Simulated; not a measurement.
# Zr2P: one candidate structure, part 2 of 2

Where does Zr2P go from the start given, marcasite type (Pnnm, No. 58)?

DFT PBE, scalar-relativistic, plane waves, PAW. Earlier steps stand in the parts before.

## Step 4: The relaxation

Contents of input.yaml:

```yaml
crystal:
  lattice:
    - [5.7928868409, 0.0, 0.0]
    - [0.0, 6.1678384731, 0.0]
    - [0.0, 0.0, 3.5956224485]
  atoms:
    - { symbol: Zr, position: [0.2328274306, 0.354042538, 0.0] }
    - { symbol: Zr, position: [0.7671725694, 0.645957462, 0.0] }
    - { symbol: Zr, position: [0.7328274306, 0.145957462, 0.5] }
    - { symbol: Zr, position: [0.2671725694, 0.854042538, 0.5] }
    - { symbol: P, position: [0.0, 0.0, 0.0] }
    - { symbol: P, position: [0.5, 0.5, 0.5] }
basis:
  ecutwfc: 420
kpoints:
  mp_grid: { grid: [8, 6, 10] }
hamiltonian:
  xc: pbe
scf:
  occupations: { method: gaussian, width: 0.1 }
output:
  forces: true
  stress: true
  eigenvalues: true
relax:
  adjacent_minimum: "off"
  f_tol: 0.01
  max_steps: 80
  cell: { stress_tol: 0.05 }
```

The run is started by

```bash
$ dft run input.yaml --threads 1 --pin off --max-ram 2560MiB --backend cpu --events-out ev --progress --plain --runs-dir out
```

What it wrote:

```text
Warning: RAYON_NUM_THREADS=1 ignored (pool sized by the plan → 1); use --threads N
Engine: dft, aarch64-unknown-linux-gnu
Pseudopotentials: kind: paw
Pseudopotential: Zr, paw, valence charge 12, recommended cutoff 420 eV (normal), Zr.paw
Pseudopotential: P, paw, valence charge 5, recommended cutoff 420 eV (normal), P.paw
Functional definition: PBE
  parameter kappa = 0.804
  parameter beta = 0.06672455060314922
  exchange = pbe_x(kappa = kappa, mu = beta*pi^2/3)
  correlation = pbe_c(beta = beta)
Crystal: 6 atoms, lattice volume = 128.470 Å³
Basis set: ecut = 420 eV, 2491 PW (Γ), exchange–correlation on 80×90×50 points (8 copies of the dense FFT grid, shifted against one another)
Bands: 35, of which v1, the nominal top of the filled ones, is band 29 counted from 1 (28 counted from 0)
Symmetry: 8 space group operations
Space group: Pnnm (ITA 58), of the structure as read, at distance tolerance 5.0e-5 Å
k-points: 120 of 480
Non-local potential: Zr, projectors of the file, l = 0: 3, l = 1: 2, l = 2: 2, l = 3: 2
Non-local potential: P, projectors of the file, l = 0: 2, l = 1: 2, l = 2: 2
PAW form: soft (Blöchl's): semilocal exchange-correlation on the pseudo side does not see the compensation charge
PAW one-centre angular grid: Zr, 590 points (default); XC on 64 Gauss nodes
PAW one-centre angular grid: P, 110 points (default); XC on 64 Gauss nodes
Initial density: superposition of atomic densities (neutral atoms: chi_scale 0, normalization atom), corrected by the library's trained network
Initial wavefunctions: pseudopotential atomic-orbital guess
Functional: x = pbe(κ = 0.804, μ = 0.2195149727645171), c = pbe(β = 0.06672455060314922)
SCF iter   1: F=—  HF=-18251.968244 eV  |F-HF|=—  |Δ(HF+E_count)|=         —  Δρ=3.60e-3  dr2=1.95e-2  ethr=1.77e-3  ⟨swp⟩=7.4  Hψ=19234  notcnv=0
preconditioner: auto → Kerker (q_TF=auto, 2.390 Å⁻¹)  [metal: Δε(μ)=0.002 eV  Ē_g=5.095 eV  σ=0.100 eV  W_gap=0.01  n_scr=34 (ndim 8)  ℏωp=16.7 eV  f_vac=0.000  D(μ)=6.44/eV (n_scr^D=66)]
SCF iter   2: F=—  HF=-18251.965558 eV  |F-HF|=—  |Δ(HF+E_count)|=   2.69e-3  Δρ=2.16e-3  dr2=6.71e-3  ethr=3.36e-5  ⟨swp⟩=2.0  Hψ=6322  notcnv=0  defer=5
SCF iter   3: F=—  HF=-18251.965225 eV  |F-HF|=—  |Δ(HF+E_count)|=   3.33e-4  Δρ=4.15e-4  dr2=2.38e-4  ethr=1.16e-5  ⟨swp⟩=2.2  Hψ=5931  notcnv=0  defer=5
SCF iter   4: F=—  HF=-18251.965213 eV  |F-HF|=—  |Δ(HF+E_count)|=   1.24e-5  Δρ=1.09e-4  dr2=2.00e-5  ethr=4.11e-7  ⟨swp⟩=2.4  Hψ=6386  notcnv=0  defer=5
SCF iter   5: F=—  HF=-18251.965206 eV  |F-HF|=—  |Δ(HF+E_count)|=   6.73e-6  Δρ=2.29e-5  dr2=8.53e-7  ethr=3.45e-8  ⟨swp⟩=2.1  Hψ=5771  notcnv=0  defer=5
SCF iter   6: F=-18251.965206 eV  HF=-18251.965206 eV  |F-HF|=1.95e-8  |Δ(HF+E_count)|=   8.92e-8  Δρ=5.24e-6  dr2=5.85e-8  ethr=1.72e-10  ⟨swp⟩=10.9  Hψ=20336  notcnv=0
SCF 1 converged in 6 iterations: F = -18251.965206 eV  dr2 = 5.85e-8
relax step   1: F+E_penalty+E_count = -18251.96520616 eV  Δ(F+E_penalty+E_count) = +0.000e0 eV  max|allowed force component| = 3.606e-2 eV/Å  Δτ_max = 0.0000 Å  P = -0.008 GPa  Ω = 128.470 Å³  (6 SCF iters, dr2 threshold 1.00e-7 eV, accepted)
Crystal: 6 atoms, lattice volume = 128.764 Å³
Basis set: ecut = 420 eV, 2499 PW (Γ), exchange–correlation on 80×90×50 points (8 copies of the dense FFT grid, shifted against one another)
Initial density: handed on by an earlier stage of this run
Initial wavefunctions: those handed on with the density
iter 1 solved again at ethr=2.46e-6 eV; its pass at ethr=3.10e-3 eV (dr2=1.42e-3 eV) is discarded
SCF iter   1: F=—  HF=-18251.965418 eV  |F-HF|=—  |Δ(HF+E_count)|=         —  Δρ=1.06e-3  dr2=1.46e-3  ethr=2.46e-6  ⟨swp⟩=2.7  Hψ=23068  notcnv=0
preconditioner: auto → Kerker (q_TF=auto, 2.389 Å⁻¹)  [metal: Δε(μ)=0.005 eV  Ē_g=5.078 eV  σ=0.100 eV  W_gap=0.03  n_scr=38 (ndim 8)  ℏωp=16.7 eV  f_vac=0.000  D(μ)=6.22/eV (n_scr^D=54)]
SCF iter   2: F=—  HF=-18251.965193 eV  |F-HF|=—  |Δ(HF+E_count)|=   2.25e-4  Δρ=5.87e-4  dr2=4.61e-4  ethr=2.46e-6  ⟨swp⟩=1.3  Hψ=4252  notcnv=0
SCF iter   3: F=—  HF=-18251.965105 eV  |F-HF|=—  |Δ(HF+E_count)|=   8.84e-5  Δρ=8.06e-5  dr2=9.99e-6  ethr=7.96e-7  ⟨swp⟩=2.3  Hψ=5795  notcnv=0
SCF iter   4: F=—  HF=-18251.965089 eV  |F-HF|=—  |Δ(HF+E_count)|=   1.53e-5  Δρ=2.25e-5  dr2=6.12e-7  ethr=1.72e-8  ⟨swp⟩=2.0  Hψ=5580  notcnv=0
SCF iter   5: F=-18251.965089 eV  HF=-18251.965089 eV  |F-HF|=1.90e-9  |Δ(HF+E_count)|=   3.91e-8  Δρ=4.52e-6  dr2=2.75e-8  ethr=2.57e-10  ⟨swp⟩=7.8  Hψ=19593  notcnv=0
SCF 2 converged in 5 iterations: F = -18251.965089 eV  dr2 = 2.75e-8
relax step   2: F+E_penalty+E_count = -18251.96508949 eV  Δ(F+E_penalty+E_count) = +1.167e-4 eV  max|allowed force component| = 2.635e-2 eV/Å  Δτ_max = 0.0152 Å  P = -0.143 GPa  Ω = 128.764 Å³  energy of the carried Pulay correction = -4.034e-5 eV  (5 SCF iters, dr2 threshold 1.49e-7 eV, rejected (line search))
Crystal: 6 atoms, lattice volume = 128.433 Å³
iter 1 solved again at ethr=7.17e-7 eV; its pass at ethr=3.10e-3 eV (dr2=4.16e-4 eV) is discarded
SCF iter   1: F=—  HF=-18251.966184 eV  |F-HF|=—  |Δ(HF+E_count)|=         —  Δρ=5.79e-4  dr2=4.60e-4  ethr=7.17e-7  ⟨swp⟩=3.0  Hψ=22806  notcnv=0
preconditioner: auto → Kerker (q_TF=auto, 2.390 Å⁻¹)  [metal: Δε(μ)=0.002 eV  Ē_g=5.073 eV  σ=0.100 eV  W_gap=0.01  n_scr=34 (ndim 8)  ℏωp=16.7 eV  f_vac=0.000  D(μ)=6.28/eV (n_scr^D=62)]
SCF iter   2: F=—  HF=-18251.966111 eV  |F-HF|=—  |Δ(HF+E_count)|=   7.31e-5  Δρ=3.20e-4  dr2=1.47e-4  ethr=7.17e-7  ⟨swp⟩=1.1  Hψ=4223  notcnv=0
SCF iter   3: F=—  HF=-18251.966080 eV  |F-HF|=—  |Δ(HF+E_count)|=   3.09e-5  Δρ=4.24e-5  dr2=2.84e-6  ethr=2.54e-7  ⟨swp⟩=2.3  Hψ=5751  notcnv=0
SCF iter   4: F=—  HF=-18251.966072 eV  |F-HF|=—  |Δ(HF+E_count)|=   7.66e-6  Δρ=1.15e-5  dr2=1.76e-7  ethr=4.89e-9  ⟨swp⟩=2.0  Hψ=5402  notcnv=0
SCF iter   5: F=—  HF=-18251.966072 eV  |F-HF|=—  |Δ(HF+E_count)|=   1.80e-9  Δρ=2.56e-6  dr2=8.27e-9  ethr=3.04e-10  ⟨swp⟩=2.2  Hψ=5984  notcnv=0
SCF iter   6: F=—  HF=-18251.966072 eV  |F-HF|=—  |Δ(HF+E_count)|=  3.64e-10  Δρ=5.02e-7  dr2=2.82e-10  ethr=1.43e-11  ⟨swp⟩=2.5  Hψ=7259  notcnv=0
SCF iter   7: F=-18251.966072 eV  HF=-18251.966072 eV  |F-HF|=0.00e0  |Δ(HF+E_count)|=  3.64e-11  Δρ=9.06e-8  dr2=9.68e-12  ethr=1.00e-12  ⟨swp⟩=7.1  Hψ=19114  notcnv=0
SCF 3 converged in 7 iterations: F = -18251.966072 eV  dr2 = 9.68e-12
relax step   3: F+E_penalty+E_count = -18251.96607242 eV  Δ(F+E_penalty+E_count) = -8.663e-4 eV  max|allowed force component| = 9.811e-3 eV/Å  Δτ_max = 0.0069 Å  P = +0.077 GPa  Ω = 128.433 Å³  energy of the carried Pulay correction = +5.054e-6 eV  (7 SCF iters, accepted)
Crystal: 6 atoms, lattice volume = 128.617 Å³
iter 1 solved again at ethr=9.39e-8 eV; its pass at ethr=3.10e-3 eV (dr2=5.45e-5 eV) is discarded
SCF iter   1: F=—  HF=-18251.966194 eV  |F-HF|=—  |Δ(HF+E_count)|=         —  Δρ=2.08e-4  dr2=4.89e-5  ethr=9.39e-8  ⟨swp⟩=3.0  Hψ=22547  notcnv=0
preconditioner: auto → Kerker (q_TF=auto, 2.389 Å⁻¹)  [metal: Δε(μ)=0.001 eV  Ē_g=5.074 eV  σ=0.100 eV  W_gap=0.00  n_scr=34 (ndim 8)  ℏωp=16.7 eV  f_vac=0.000  D(μ)=6.22/eV (n_scr^D=54)]
SCF iter   2: F=—  HF=-18251.966176 eV  |F-HF|=—  |Δ(HF+E_count)|=   1.81e-5  Δρ=1.19e-4  dr2=1.80e-5  ethr=8.43e-8  ⟨swp⟩=1.0  Hψ=4202  notcnv=0
SCF iter   3: F=—  HF=-18251.966172 eV  |F-HF|=—  |Δ(HF+E_count)|=   3.97e-6  Δρ=1.48e-5  dr2=3.32e-7  ethr=3.11e-8  ⟨swp⟩=2.0  Hψ=5770  notcnv=0
SCF iter   4: F=-18251.966172 eV  HF=-18251.966172 eV  |F-HF|=5.84e-9  |Δ(HF+E_count)|=   5.31e-8  Δρ=3.87e-6  dr2=2.03e-8  ethr=5.24e-11  ⟨swp⟩=7.1  Hψ=19644  notcnv=0
SCF 4 converged in 4 iterations: F = -18251.966172 eV  dr2 = 2.03e-8
relax step   4: F+E_penalty+E_count = -18251.96617238 eV  Δ(F+E_penalty+E_count) = -9.997e-5 eV  max|allowed force component| = 3.893e-3 eV/Å  Δτ_max = 0.0028 Å  P = -0.058 GPa  Ω = 128.617 Å³  energy of the carried Pulay correction = -2.014e-5 eV  (4 SCF iters, dr2 threshold 3.04e-8 eV, accepted)
Crystal: 6 atoms, lattice volume = 128.556 Å³
iter 1 solved again at ethr=1.54e-7 eV; its pass at ethr=3.10e-3 eV (dr2=8.94e-5 eV) is discarded
SCF iter   1: F=—  HF=-18251.966214 eV  |F-HF|=—  |Δ(HF+E_count)|=         —  Δρ=1.98e-4  dr2=7.88e-5  ethr=1.54e-7  ⟨swp⟩=2.9  Hψ=22004  notcnv=0
preconditioner: auto → Kerker (q_TF=auto, 2.389 Å⁻¹)  [metal: Δε(μ)=0.003 eV  Ē_g=5.078 eV  σ=0.100 eV  W_gap=0.02  n_scr=34 (ndim 8)  ℏωp=16.7 eV  f_vac=0.000  D(μ)=6.17/eV (n_scr^D=54)]
SCF iter   2: F=—  HF=-18251.966189 eV  |F-HF|=—  |Δ(HF+E_count)|=   2.53e-5  Δρ=1.12e-4  dr2=2.70e-5  ethr=1.36e-7  ⟨swp⟩=1.6  Hψ=4444  notcnv=0
SCF iter   3: F=—  HF=-18251.966181 eV  |F-HF|=—  |Δ(HF+E_count)|=   7.97e-6  Δρ=1.92e-5  dr2=1.03e-6  ethr=4.66e-8  ⟨swp⟩=2.0  Hψ=5762  notcnv=0
SCF iter   4: F=—  HF=-18251.966179 eV  |F-HF|=—  |Δ(HF+E_count)|=   1.59e-6  Δρ=6.28e-6  dr2=6.40e-8  ethr=1.78e-9  ⟨swp⟩=2.0  Hψ=5770  notcnv=0
SCF iter   5: F=-18251.966179 eV  HF=-18251.966179 eV  |F-HF|=6.37e-10  |Δ(HF+E_count)|=   1.45e-8  Δρ=1.28e-6  dr2=2.79e-9  ethr=2.63e-11  ⟨swp⟩=6.5  Hψ=17247  notcnv=0
SCF 5 converged in 5 iterations: F = -18251.966179 eV  dr2 = 2.79e-9
relax step   5: F+E_penalty+E_count = -18251.96617894 eV  Δ(F+E_penalty+E_count) = -6.563e-6 eV  max|allowed force component| = 9.792e-3 eV/Å  Δτ_max = 0.0026 Å  P = +0.042 GPa  Ω = 128.556 Å³  energy of the carried Pulay correction = -1.183e-5 eV  (5 SCF iters, dr2 threshold 1.53e-8 eV, rejected (line search))
Crystal: 6 atoms, lattice volume = 128.569 Å³
iter 1 solved again at ethr=9.31e-8 eV; its pass at ethr=3.10e-3 eV (dr2=5.40e-5 eV) is discarded
SCF iter   1: F=—  HF=-18251.966229 eV  |F-HF|=—  |Δ(HF+E_count)|=         —  Δρ=1.59e-4  dr2=4.83e-5  ethr=9.31e-8  ⟨swp⟩=2.9  Hψ=22566  notcnv=0
preconditioner: auto → Kerker (q_TF=auto, 2.389 Å⁻¹)  [metal: Δε(μ)=0.001 eV  Ē_g=5.073 eV  σ=0.100 eV  W_gap=0.00  n_scr=34 (ndim 8)  ℏωp=16.7 eV  f_vac=0.000  D(μ)=6.20/eV (n_scr^D=54)]
SCF iter   2: F=—  HF=-18251.966211 eV  |F-HF|=—  |Δ(HF+E_count)|=   1.78e-5  Δρ=8.89e-5  dr2=1.63e-5  ethr=8.33e-8  ⟨swp⟩=1.6  Hψ=4435  notcnv=0
SCF iter   3: F=—  HF=-18251.966205 eV  |F-HF|=—  |Δ(HF+E_count)|=   6.16e-6  Δρ=1.47e-5  dr2=5.44e-7  ethr=2.82e-8  ⟨swp⟩=2.0  Hψ=5770  notcnv=0
SCF iter   4: F=—  HF=-18251.966205 eV  |F-HF|=—  |Δ(HF+E_count)|=   6.28e-7  Δρ=4.51e-6  dr2=3.42e-8  ethr=9.38e-10  ⟨swp⟩=2.0  Hψ=5762  notcnv=0
SCF iter   5: F=—  HF=-18251.966205 eV  |F-HF|=—  |Δ(HF+E_count)|=   7.28e-9  Δρ=8.77e-7  dr2=1.28e-9  ethr=5.90e-11  ⟨swp⟩=2.3  Hψ=5655  notcnv=0
SCF iter   6: F=—  HF=-18251.966205 eV  |F-HF|=—  |Δ(HF+E_count)|=  1.78e-10  Δρ=2.34e-7  dr2=9.32e-11  ethr=2.20e-12  ⟨swp⟩=2.4  Hψ=6352  notcnv=0
SCF iter   7: F=-18251.966205 eV  HF=-18251.966205 eV  |F-HF|=1.09e-11  |Δ(HF+E_count)|=  1.82e-11  Δρ=4.66e-8  dr2=3.48e-12  ethr=1.00e-12  ⟨swp⟩=5.5  Hψ=15622  notcnv=0
SCF 6 converged in 7 iterations: F = -18251.966205 eV  dr2 = 3.48e-12
relax step   6: F+E_penalty+E_count = -18251.96620536 eV  Δ(F+E_penalty+E_count) = -3.297e-5 eV  max|allowed force component| = 1.271e-3 eV/Å  Δτ_max = 0.0006 Å  P = -0.009 GPa  Ω = 128.569 Å³  energy of the carried Pulay correction = -1.357e-5 eV  (7 SCF iters, accepted)
Initial wavefunctions: pseudopotential atomic-orbital guess (no wavefunctions were taken with the density)
iter 1 solved again at ethr=1.17e-7 eV; its pass at ethr=3.10e-3 eV (dr2=6.79e-5 eV) is discarded
SCF iter   1: F=—  HF=-18251.966242 eV  |F-HF|=—  |Δ(HF+E_count)|=         —  Δρ=5.43e-6  dr2=4.23e-9  ethr=1.17e-7  ⟨swp⟩=4.3  Hψ=32516  notcnv=0
eigensolver tolerance schedule: the retry pair's looser diagonalisation over-reported the residual by 16051.89 of it (diagonalisation noise at 1.54 of the residual, at the tolerance the schedule requests for it); recorded, not acted on — ethr = c·dr2/N_el stays at c = 1.0e-1
preconditioner: auto → Kerker (q_TF=auto, 2.389 Å⁻¹)  [metal: Δε(μ)=0.000 eV  Ē_g=5.075 eV  σ=0.100 eV  W_gap=0.00  n_scr=34 (ndim 8)  ℏωp=16.7 eV  f_vac=0.000  D(μ)=6.20/eV (n_scr^D=54)]
SCF iter   2: F=—  HF=-18251.966231 eV  |F-HF|=—  |Δ(HF+E_count)|=   1.08e-5  Δρ=2.79e-6  dr2=1.07e-9  ethr=7.29e-12  ⟨swp⟩=4.0  Hψ=9906  notcnv=0
SCF iter   3: F=-18251.966231 eV  HF=-18251.966231 eV  |F-HF|=2.66e-10  |Δ(HF+E_count)|=   8.31e-9  Δρ=5.29e-7  dr2=4.03e-11  ethr=1.00e-12  ⟨swp⟩=7.3  Hψ=22600  notcnv=0
SCF 7 converged in 3 iterations: F = -18251.966231 eV  dr2 = 4.03e-11
relax step   7: F+E_penalty+E_count = -18251.96623087 eV  Δ(F+E_penalty+E_count) = -2.551e-5 eV  max|allowed force component| = 1.274e-3 eV/Å  Δτ_max = 0.0000 Å  P = -0.008 GPa  Ω = 128.569 Å³  stress off target by 2.77e-2 GPa  SCF on the basis re-selected at this cell (its energy is not comparable with the rows above)  (3 SCF iters)
basis re-selected at this cell: Δ(F+E_penalty+E_count) = -2.551e-5 eV, ΔP = +0.000 GPa vs the last step (what re-selecting the basis moved, of the pressure what is left beyond the Pulay correction that the steps carried, after the strain that the cell walked since its last selection, with what the two solves' SCF thresholds leave and, on support functions, any second-order correction that the steps lacked; it is no measure of the basis error at this ecutwfc). This SCF's stress stands 2.77e-2 GPa from its target on what of the cell is left free (relax.cell.stress_tol is 5.00e-2 GPa) and its largest allowed force component is 1.27e-3 eV/Å (relax.f_tol is 1.00e-2 eV/Å): within both
SCF converged after 3 iterations
Free energy (F): -18251.966231 eV
Harris-Foulkes:  -18251.966231 eV  (|F-HF|=2.66e-10)
Internal energy: -18251.935239 eV  (E = F + TS)
E sigma→0 (E₀):  -18251.950735 eV
Entropy (-TS):   -0.030992 eV (-5.165 meV/atom)
Fermi energy:    12.159315 eV
--- Per-component energies (eV) ---
  E_band       = -426.830850
  E_kinetic    = 1476.571650
  E_local      = -2890.858770  (includes V_loc(G=0)·N_el)
  E_nonlocal   = 386.513249
  E_hartree    = 912.954877
  E_xc         = -772.453671
  E_vxc        = -888.981979  (∫ρ·V_xc dr)
  E_paw        = -12954.573488  (= ΣΔE_a)
  E_vpaw       = -335.984737  (= ΣTr[D̂ρ^β])
  E_aug_tail   = 0.000104  (compensation charges beyond the density's cutoff)
  E_ewald      = -4410.089191
  E_smearing   = -0.030992  (= −TS)
  E_closure    = 0.000000  (closes the sum)
  Σ components = -18251.966231   (vs F -18251.966231, Δ=0.00e0)
--- Forces (eV/Å), atoms counted from 1 ---
  atom   1  Zr     0.00071192     0.00127445     0.00000000
  atom   2  Zr    -0.00071192    -0.00127445     0.00000000
  atom   3  Zr     0.00071192    -0.00127445     0.00000000
  atom   4  Zr    -0.00071192     0.00127445     0.00000000
  atom   5  P      0.00000000     0.00000000     0.00000000
  atom   6  P      0.00000000     0.00000000     0.00000000
  max |Σ_I F_I| component: 8.67e-19 eV/Å
--- Stress (GPa, compression-positive) ---
       -0.006357       0.000000       0.000000
        0.000000      -0.027703       0.000000
        0.000000       0.000000       0.008799
  P = ⅓ Tr σ = -0.0084 GPa (-0.084 kbar)
--- Band table (eV; the first three rows and the last of 120) ---
  k-point 0: bands = ["-36.6979", "-36.6532", "-36.6524", "-36.6467", "-15.0369", "-14.8674", "-14.8556", "-14.7437", "-14.7429", "-14.7271", "-14.6541", "-14.6372", "-14.6170", "-14.6094", "-14.5109", "-14.4933", "0.7012", "2.0099", "7.1310", "7.5094", "8.6387", "8.8204", "9.2105", "9.6559", "10.3349", "10.4633", "11.8724", "12.2190", "12.4389", "12.5434", "12.9969", "12.9988", "13.1215", "13.2208", "13.8982"]
  k-point 1: bands = ["-36.6956", "-36.6524", "-36.6520", "-36.6458", "-15.0270", "-14.8594", "-14.8496", "-14.7576", "-14.7404", "-14.7308", "-14.6716", "-14.6544", "-14.6448", "-14.6096", "-14.5120", "-14.4968", "0.7776", "2.0198", "7.2495", "7.6238", "8.5478", "8.6646", "9.1931", "9.8243", "9.8345", "10.7500", "11.9793", "12.2133", "12.2935", "12.5608", "12.7584", "12.8814", "13.1635", "13.2028", "14.2501"]
  k-point 2: bands = ["-36.6894", "-36.6526", "-36.6487", "-36.6434", "-14.9996", "-14.8381", "-14.8372", "-14.7862", "-14.7423", "-14.7398", "-14.7163", "-14.7084", "-14.6938", "-14.6217", "-14.5155", "-14.5066", "0.9878", "2.0375", "7.5747", "7.9237", "8.0452", "8.7207", "9.1044", "9.1356", "10.1501", "11.0881", "11.6509", "12.0054", "12.1380", "12.1640", "12.8417", "13.1589", "13.4373", "13.4532", "14.4403"]
  k-point 119: bands = ["-36.6565", "-36.6565", "-36.6455", "-36.6455", "-14.9887", "-14.9887", "-14.9176", "-14.9176", "-14.7201", "-14.7201", "-14.7134", "-14.7134", "-14.6639", "-14.6639", "-14.5369", "-14.5369", "1.7950", "1.7950", "7.7605", "7.7605", "8.1984", "8.1984", "8.7937", "8.7937", "10.9197", "10.9197", "11.1077", "11.1077", "12.6304", "12.6304", "13.6960", "13.6960", "13.9733", "13.9733", "15.4260"]
--- Relaxed structure (6 steps of the walk, 4 accepted, 1 SCFs on fresh bases) ---
  F+E_penalty+E_count = -18251.96623087 eV   max|allowed force component| = 1.274e-3 eV/Å   (the final SCF, on the basis selected at the relaxed cell)
  cell:  # Å, volume = 128.5690 Å³
    - [5.812622114148958, 0.0, 0.0]
    - [0.0, 6.14451975859288, 0.0]
    - [0.0, 0.0, 3.5997833512306205]
  atoms:
    - { symbol: Zr, position: [0.23409110697786967, 0.3532208141320319, 0.0] }
    - { symbol: Zr, position: [0.7659088930221305, 0.6467791858679682, 0.0] }
    - { symbol: Zr, position: [0.7340911069778697, 0.1467791858679682, 0.5] }
    - { symbol: Zr, position: [0.2659088930221304, 0.8532208141320319, 0.5] }
    - { symbol: P, position: [1.4037070836995578e-20, -1.4648597143797638e-21, 0.0] }
    - { symbol: P, position: [0.5, 0.5, 0.5] }
```

Wall time 4.8 min (1 thread of Arm Neoverse V1, shared host); peak memory 0.64 GiB.

Relaxation path:

| step | E - E(step 1) (eV/cell) | largest force component (eV/Å) | pressure (GPa) | volume (Å³) |
| --- | --- | --- | --- | --- |
| 1 | 0.0000 | 0.0361 | -0.01 | 128.47 |
| 2 | 0.0001 | 0.0264 | -0.14 | 128.76 |
| 3 | -0.0009 | 0.0098 | 0.08 | 128.43 |
| 4 | -0.0010 | 0.0039 | -0.06 | 128.62 |
| 5 | -0.0010 | 0.0098 | 0.04 | 128.56 |
| 6 | -0.0010 | 0.0013 | -0.01 | 128.57 |
| 7 | -0.0010 | 0.0013 | -0.01 | 128.57 |

Step 1 is the start. Step 7 repeats the geometry before it on a plane-wave basis chosen anew for that cell, so its energy need not be comparable with the rows above. Steps 2, 5 were tried and not accepted.

|  | before | after | change |
| --- | --- | --- | --- |
| a (Å) | 5.793 | 5.813 | +0.3 % |
| b (Å) | 6.168 | 6.145 | -0.4 % |
| c (Å) | 3.596 | 3.600 | +0.1 % |
| volume (Å³/atom) | 21.41 | 21.43 | +0.1 % |
| shortest distance (Å) | 2.537 | 2.538 | 0.0 % |
| space group (0.01 Å) | Pnnm | Pnnm | same |

Forces and stress were held to the start's 8 operations: a distortion of lower symmetry was not tested.

## Step 5: Results

This closing draws on all 2 parts. Changes of volume or cell count from the first structure of part 1.

Formation energies count from the elements, computed with the same settings in runs not shown here.

```
                          quantity                                                                      value
                              cell  a = 5.813 Å, b = 6.145 Å, c = 3.600 Å, α = 90.00°, β = 90.00°, γ = 90.00°
                       space group                                                              Pnnm (No. 58)
                            volume                                                              21.43 Å³/atom
                   gap on the mesh                                                               none (metal)
formation energy from the elements                                                             -0.877 eV/atom
```

In words: The space group stayed Pnnm, and from the first guess the volume went from 15.13 to 21.43 Å³/atom. With -0.88 eV/atom it lies under the elements, which doesn't yet make it stable against other compounds of them.
